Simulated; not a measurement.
**AlBH₄SO₂: geometry optimisation**

Aim: relax AlBH₄SO₂ at this level.

The runs use an electronic-structure code; RKS PBE0-D4/def2-SVP.

**1. The starting structure**

SMILES `OB(O)[S][AlH2]`, 9 atoms, charge 0, spin multiplicity 1.

Atoms are counted from 1 here; the program's logs count them from 0.

Bond lengths: O1–B2 1.437 Å, O1–Al5 2.000 Å, O1–H6 0.975 Å, B2–O3 1.361 Å, B2–S4 1.795 Å, O3–H7 0.974 Å, S4–Al5 2.313 Å, Al5–H8 1.599 Å, Al5–H9 1.598 Å. Angles: B2–O1–Al5 95.7°, B2–O1–H6 119.7°, Al5–O1–H6 144.2°, O1–B2–O3 116.0°, O1–B2–S4 111.4°, O3–B2–S4 132.6°, B2–O3–H7 112.1°, B2–S4–Al5 76.5°, O1–Al5–S4 76.3°, O1–Al5–H8 106.6°, O1–Al5–H9 107.2°, S4–Al5–H8 116.3°, S4–Al5–H9 116.5°, H8–Al5–H9 122.1°.

As a file:

```xyz
9

O    -0.1479    0.0434    0.8802
B     0.1015    0.9106   -0.2384
O     0.1977    2.2381    0.0457
S     0.2319   -0.0173   -1.7689
Al   -0.1061   -1.6570   -0.1724
H    -0.1832    0.4149    1.7809
H     0.3741    2.7718   -0.7493
H     1.1916   -2.4589    0.3063
H    -1.5711   -2.2919   -0.1012
```

**2. Relaxation**

input.yaml

```yaml
crystal:
  periodic: [false, false, false]
  atoms:
    - { symbol: O, position_ang: [-0.147926, 0.043419, 0.880217] }
    - { symbol: B, position_ang: [0.101489, 0.910642, -0.238356] }
    - { symbol: O, position_ang: [0.19773, 2.238123, 0.045725] }
    - { symbol: S, position_ang: [0.231882, -0.017311, -1.768937] }
    - { symbol: Al, position_ang: [-0.106059, -1.657019, -0.172396] }
    - { symbol: H, position_ang: [-0.183246, 0.414889, 1.780943] }
    - { symbol: H, position_ang: [0.374103, 2.771781, -0.749341] }
    - { symbol: H, position_ang: [1.19161, -2.458852, 0.306292] }
    - { symbol: H, position_ang: [-1.571084, -2.291872, -0.101248] }
basis:
  gaussian: { orbitals: def2-SVP }
hamiltonian:
  xc: pbe0
  dispersion: d4
output:
  forces: true
relax:
  f_tol: 0.003
  max_steps: 120
```

On the command line:

```sh
dft run input.yaml --threads 1 --pin off --max-ram 2560MiB --backend cpu --events-out ev --progress --plain --runs-dir out
```

The log of the run:

```text
Warning: RAYON_NUM_THREADS=1 ignored (pool sized by the plan → 1); use --threads N
The last accepted step is kept in <dir> (removed where the run ends without a failure and the disk answers)
Engine: dft, aarch64-unknown-linux-gnu
Functional definition: PBE0
  parameter a = 0.25
  parameter kappa = 0.804
  parameter beta = 0.06672455060314922
  exchange = (1 - a)*pbe_x(kappa = kappa, mu = beta*pi^2/3) + a*exact_x
  correlation = pbe_c(beta = beta)
1008 factors; integrals over basis functions are off by at most 3.6e-4 eV
mean field evaluation 1: about -22246.5262 eV, gradient 5.3e1 eV
mean field evaluation 2: about -22241.8746 eV, gradient 7.4e1 eV
mean field evaluation 4: about -22251.4507 eV, gradient 2.0e0 eV
mean field evaluation 8: about -22251.5068 eV, gradient 8.1e-2 eV
mean field evaluation 16: about -22251.5068 eV, gradient 6.2e-6 eV
mean field -22251.50683497 eV, -817.7277935720 hartree, gradient 6.2e-6 eV, S^2 0.000000; 0 other end points of the search recorded, 0 dependent functions left out
the calculation of the forces begins
reference -22251.50686439 eV, -817.7277946532 hartree; 27, 27 occupied and 71, 71 virtual orbitals, 1008 factors
relax step   1: F+E_penalty+E_count = -22251.68808486 eV  Δ(F+E_penalty+E_count) = +0.000e0 eV  max|allowed force component| = 5.688e-1 eV/Å  Δτ_max = 0.0000 Å  (26 SCF iters, accepted)
these checks for a lower state are left out or cut short: starts, cluster_reference, orbital_swaps, neighbouring_geometries, increment
1008 factors; integrals over basis functions are off by at most 3.5e-4 eV
mean field -22251.52187675 eV, -817.7283463472 hartree, gradient 1.2e-5 eV, S^2 0.000000; 0 other end points of the search recorded, 0 dependent functions left out
the calculation of the forces begins
reference -22251.52190616 eV, -817.7283474279 hartree; 27, 27 occupied and 71, 71 virtual orbitals, 1008 factors
relax step   2: F+E_penalty+E_count = -22251.70367277 eV  Δ(F+E_penalty+E_count) = -1.559e-2 eV  max|allowed force component| = 1.978e-1 eV/Å  Δτ_max = 0.0146 Å  (32 SCF iters, accepted)
these checks for a lower state are left out or cut short: starts, cluster_reference, orbital_swaps, neighbouring_geometries, increment
1008 factors; integrals over basis functions are off by at most 3.4e-4 eV
mean field -22251.52358978 eV, -817.7284093001 hartree, gradient 1.2e-5 eV, S^2 0.000000; 0 other end points of the search recorded, 0 dependent functions left out
the calculation of the forces begins
reference -22251.52361918 eV, -817.7284103805 hartree; 27, 27 occupied and 71, 71 virtual orbitals, 1008 factors
relax step   3: F+E_penalty+E_count = -22251.70566946 eV  Δ(F+E_penalty+E_count) = -1.997e-3 eV  max|allowed force component| = 4.573e-2 eV/Å  Δτ_max = 0.0074 Å  (32 SCF iters, accepted)
these checks for a lower state are left out or cut short: starts, cluster_reference, orbital_swaps, neighbouring_geometries, increment
1008 factors; integrals over basis functions are off by at most 3.4e-4 eV
mean field evaluation 32: about -22251.5233 eV, gradient 3.3e-1 eV
mean field -22251.52356134 eV, -817.7284082550 hartree, gradient 9.6e-6 eV, S^2 0.000000; 0 other end points of the search recorded, 0 dependent functions left out
the calculation of the forces begins
reference -22251.52359075 eV, -817.7284093356 hartree; 27, 27 occupied and 71, 71 virtual orbitals, 1008 factors
relax step   4: F+E_penalty+E_count = -22251.70565077 eV  Δ(F+E_penalty+E_count) = +1.869e-5 eV  max|allowed force component| = 6.590e-2 eV/Å  Δτ_max = 0.0036 Å  (24 SCF iters, rejected (line search))
these checks for a lower state are left out or cut short: starts, cluster_reference, orbital_swaps, neighbouring_geometries, increment
1008 factors; integrals over basis functions are off by at most 3.4e-4 eV
mean field -22251.52372856 eV, -817.7284144002 hartree, gradient 1.1e-5 eV, S^2 0.000000; 0 other end points of the search recorded, 0 dependent functions left out
the calculation of the forces begins
reference -22251.52375797 eV, -817.7284154808 hartree; 27, 27 occupied and 71, 71 virtual orbitals, 1008 factors
relax step   5: F+E_penalty+E_count = -22251.70582127 eV  Δ(F+E_penalty+E_count) = -1.518e-4 eV  max|allowed force component| = 2.324e-2 eV/Å  Δτ_max = 0.0018 Å  (23 SCF iters, accepted)
these checks for a lower state are left out or cut short: starts, cluster_reference, orbital_swaps, neighbouring_geometries, increment
1008 factors; integrals over basis functions are off by at most 3.4e-4 eV
mean field -22251.52385252 eV, -817.7284189557 hartree, gradient 1.2e-5 eV, S^2 0.000000; 0 other end points of the search recorded, 0 dependent functions left out
the calculation of the forces begins
reference -22251.52388194 eV, -817.7284200366 hartree; 27, 27 occupied and 71, 71 virtual orbitals, 1008 factors
relax step   6: F+E_penalty+E_count = -22251.70595251 eV  Δ(F+E_penalty+E_count) = -1.312e-4 eV  max|allowed force component| = 2.594e-2 eV/Å  Δτ_max = 0.0040 Å  (23 SCF iters, accepted)
these checks for a lower state are left out or cut short: starts, cluster_reference, orbital_swaps, neighbouring_geometries, increment
1008 factors; integrals over basis functions are off by at most 3.5e-4 eV
mean field -22251.52402216 eV, -817.7284251898 hartree, gradient 1.2e-5 eV, S^2 0.000000; 0 other end points of the search recorded, 0 dependent functions left out
the calculation of the forces begins
reference -22251.52405158 eV, -817.7284262707 hartree; 27, 27 occupied and 71, 71 virtual orbitals, 1008 factors
relax step   7: F+E_penalty+E_count = -22251.70609819 eV  Δ(F+E_penalty+E_count) = -1.457e-4 eV  max|allowed force component| = 3.411e-3 eV/Å  Δτ_max = 0.0129 Å  (31 SCF iters, accepted)
these checks for a lower state are left out or cut short: starts, cluster_reference, orbital_swaps, neighbouring_geometries, increment
1008 factors; integrals over basis functions are off by at most 3.5e-4 eV
mean field -22251.50720194 eV, -817.7278070580 hartree, gradient 1.1e-5 eV, S^2 0.000000; 0 other end points of the search recorded, 0 dependent functions left out
the calculation of the forces begins
reference -22251.50723135 eV, -817.7278081387 hartree; 27, 27 occupied and 71, 71 virtual orbitals, 1008 factors
relax step   8: F+E_penalty+E_count = -22251.68924313 eV  Δ(F+E_penalty+E_count) = +1.686e-2 eV  max|allowed force component| = 9.474e-1 eV/Å  Δτ_max = 0.0228 Å  (30 SCF iters, rejected (line search))
these checks for a lower state are left out or cut short: starts, cluster_reference, orbital_swaps, neighbouring_geometries, increment
1008 factors; integrals over basis functions are off by at most 3.5e-4 eV
mean field evaluation 64: about -22251.5231 eV, gradient 5.4e-1 eV
mean field -22251.52405550 eV, -817.7284264149 hartree, gradient 7.8e-6 eV, S^2 0.000000; 0 other end points of the search recorded, 0 dependent functions left out
the calculation of the forces begins
reference -22251.52408491 eV, -817.7284274958 hartree; 27, 27 occupied and 71, 71 virtual orbitals, 1008 factors
relax step   9: F+E_penalty+E_count = -22251.70613675 eV  Δ(F+E_penalty+E_count) = -3.855e-5 eV  max|allowed force component| = 1.758e-3 eV/Å  Δτ_max = 0.0075 Å  (24 SCF iters, accepted)
these checks for a lower state are left out or cut short: starts, cluster_reference, orbital_swaps, neighbouring_geometries, increment
1008 factors; integrals over basis functions are off by at most 3.5e-4 eV
mean field -22251.52405269 eV, -817.7284263117 hartree, gradient 1.2e-5 eV, S^2 0.000000; 0 other end points of the search recorded, 0 dependent functions left out
the calculation of the forces begins
reference -22251.52408211 eV, -817.7284273927 hartree; 27, 27 occupied and 71, 71 virtual orbitals, 1008 factors
relax step  10: F+E_penalty+E_count = -22251.70611731 eV  Δ(F+E_penalty+E_count) = +1.944e-5 eV  max|allowed force component| = 1.128e-2 eV/Å  Δτ_max = 0.0146 Å  (31 SCF iters, rejected (line search))
these checks for a lower state are left out or cut short: starts, cluster_reference, orbital_swaps, neighbouring_geometries, increment
1008 factors; integrals over basis functions are off by at most 3.5e-4 eV
mean field -22251.52407431 eV, -817.7284271062 hartree, gradient 2.5e-5 eV, S^2 0.000000; 0 other end points of the search recorded, 0 dependent functions left out
the calculation of the forces begins
reference -22251.52410372 eV, -817.7284281871 hartree; 27, 27 occupied and 71, 71 virtual orbitals, 1008 factors
relax step  11: F+E_penalty+E_count = -22251.70615047 eV  Δ(F+E_penalty+E_count) = -1.373e-5 eV  max|allowed force component| = 3.317e-3 eV/Å  Δτ_max = 0.0071 Å  (22 SCF iters, accepted)
these checks for a lower state are left out or cut short: starts, cluster_reference, orbital_swaps, neighbouring_geometries, increment
1008 factors; integrals over basis functions are off by at most 3.5e-4 eV
mean field -22251.52406420 eV, -817.7284267348 hartree, gradient 2.3e-5 eV, S^2 0.000000; 0 other end points of the search recorded, 0 dependent functions left out
the calculation of the forces begins
reference -22251.52409362 eV, -817.7284278156 hartree; 27, 27 occupied and 71, 71 virtual orbitals, 1008 factors
relax step  12: F+E_penalty+E_count = -22251.70614653 eV  Δ(F+E_penalty+E_count) = +3.943e-6 eV  max|allowed force component| = 4.037e-3 eV/Å  Δτ_max = 0.0048 Å  (23 SCF iters, rejected (line search))
these checks for a lower state are left out or cut short: starts, cluster_reference, orbital_swaps, neighbouring_geometries, increment
1008 factors; integrals over basis functions are off by at most 3.5e-4 eV
mean field -22251.52407603 eV, -817.7284271695 hartree, gradient 4.6e-5 eV, S^2 0.000000; 0 other end points of the search recorded, 0 dependent functions left out
the calculation of the forces begins
reference -22251.52410545 eV, -817.7284282504 hartree; 27, 27 occupied and 71, 71 virtual orbitals, 1008 factors
relax step  13: F+E_penalty+E_count = -22251.70615302 eV  Δ(F+E_penalty+E_count) = -2.548e-6 eV  max|allowed force component| = 2.842e-4 eV/Å  Δτ_max = 0.0011 Å  (19 SCF iters, accepted)
1008 factors; integrals over basis functions are off by at most 3.5e-4 eV
mean field evaluation 96: about -22251.3772 eV, gradient 6.4e0 eV
mean field -22251.52407603 eV, -817.7284271695 hartree, gradient 4.6e-5 eV, S^2 0.000000; 1 other end points of the search recorded, 0 dependent functions left out
the calculation of the forces begins
reference -22251.52410545 eV, -817.7284282504 hartree; 27, 27 occupied and 71, 71 virtual orbitals, 1008 factors
Total energy: -22251.70618243 eV, -817.7351194563 hartree
Atom 0 at    -0.110157     0.041503     0.875642 Å, force     0.000123    -0.000075    -0.000076 eV/Å
Atom 1 at     0.116035     0.904274    -0.234610 Å, force     0.000083     0.000176     0.000121 eV/Å
Atom 2 at     0.185924     2.222368     0.040064 Å, force    -0.000128     0.000068    -0.000284 eV/Å
Atom 3 at     0.253011    -0.020859    -1.755171 Å, force     0.000041    -0.000027    -0.000077 eV/Å
Atom 4 at    -0.100413    -1.646208    -0.170597 Å, force     0.000007    -0.000080    -0.000042 eV/Å
Atom 5 at    -0.202751     0.410497     1.761979 Å, force    -0.000043    -0.000044     0.000099 eV/Å
Atom 6 at     0.339853     2.762143    -0.742063 Å, force    -0.000025    -0.000077     0.000183 eV/Å
Atom 7 at     1.173750    -2.470665     0.295725 Å, force    -0.000052    -0.000040     0.000022 eV/Å
Atom 8 at    -1.566753    -2.249253    -0.088067 Å, force    -0.000005     0.000099     0.000055 eV/Å
Dipole moment:    -0.015139     0.604081     0.463545 e Å
```

It took 66 s on 1 thread of Arm Neoverse V1, shared host; peak memory 0.2 GiB.

Energy and force along the way: (the energy doesn't fall at every step)

| step | energy from step 1 (eV) | largest force component (eV/Å) |
| --- | --- | --- |
| 1 | 0.0000 | 0.5688 |
| 2 | -0.0156 | 0.1978 |
| 3 | -0.0176 | 0.0457 |
| 4 | -0.0176 | 0.0659 |
| 5 | -0.0177 | 0.0232 |
| 6 | -0.0179 | 0.0259 |
| 7 | -0.0180 | 0.0034 |
| 8 | -0.0012 | 0.9474 |
| 9 | -0.0181 | 0.0018 |
| 10 | -0.0180 | 0.0113 |
| 11 | -0.0181 | 0.0033 |
| 12 | -0.0181 | 0.0040 |
| 13 | -0.0181 | 0.0003 |

Bonds that changed most:

| bond | before (Å) | after (Å) | change (Å) |
| --- | --- | --- | --- |
| S4–Al5 | 2.313 | 2.297 | -0.016 |
| O1–Al5 | 2.000 | 1.986 | -0.015 |
| O1–B2 | 1.437 | 1.424 | -0.013 |
| B2–O3 | 1.361 | 1.348 | -0.013 |
| Al5–H8 | 1.599 | 1.588 | -0.011 |
| O3–H7 | 0.974 | 0.963 | -0.011 |
| Al5–H9 | 1.598 | 1.588 | -0.011 |
| O1–H6 | 0.975 | 0.965 | -0.010 |

**3. Results**

```
             quantity      value
        energy gained  0.0181 eV
root mean square move    0.029 Å
        dipole moment     3.66 D
```

In words: Bond lengths: O1–B2 1.424 Å, O1–Al5 1.986 Å, O1–H6 0.965 Å, B2–O3 1.348 Å, B2–S4 1.785 Å, O3–H7 0.963 Å, S4–Al5 2.297 Å, Al5–H8 1.588 Å, Al5–H9 1.588 Å. Angles: B2–O1–Al5 95.9°, B2–O1–H6 120.0°, Al5–O1–H6 144.1°, O1–B2–O3 116.2°, O1–B2–S4 111.2°, O3–B2–S4 132.5°, B2–O3–H7 113.0°, B2–S4–Al5 76.5°, O1–Al5–S4 76.3°, O1–Al5–H8 106.9°, O1–Al5–H9 106.9°, S4–Al5–H8 116.5°, S4–Al5–H9 116.5°, H8–Al5–H9 121.9°. No frequencies were computed here.
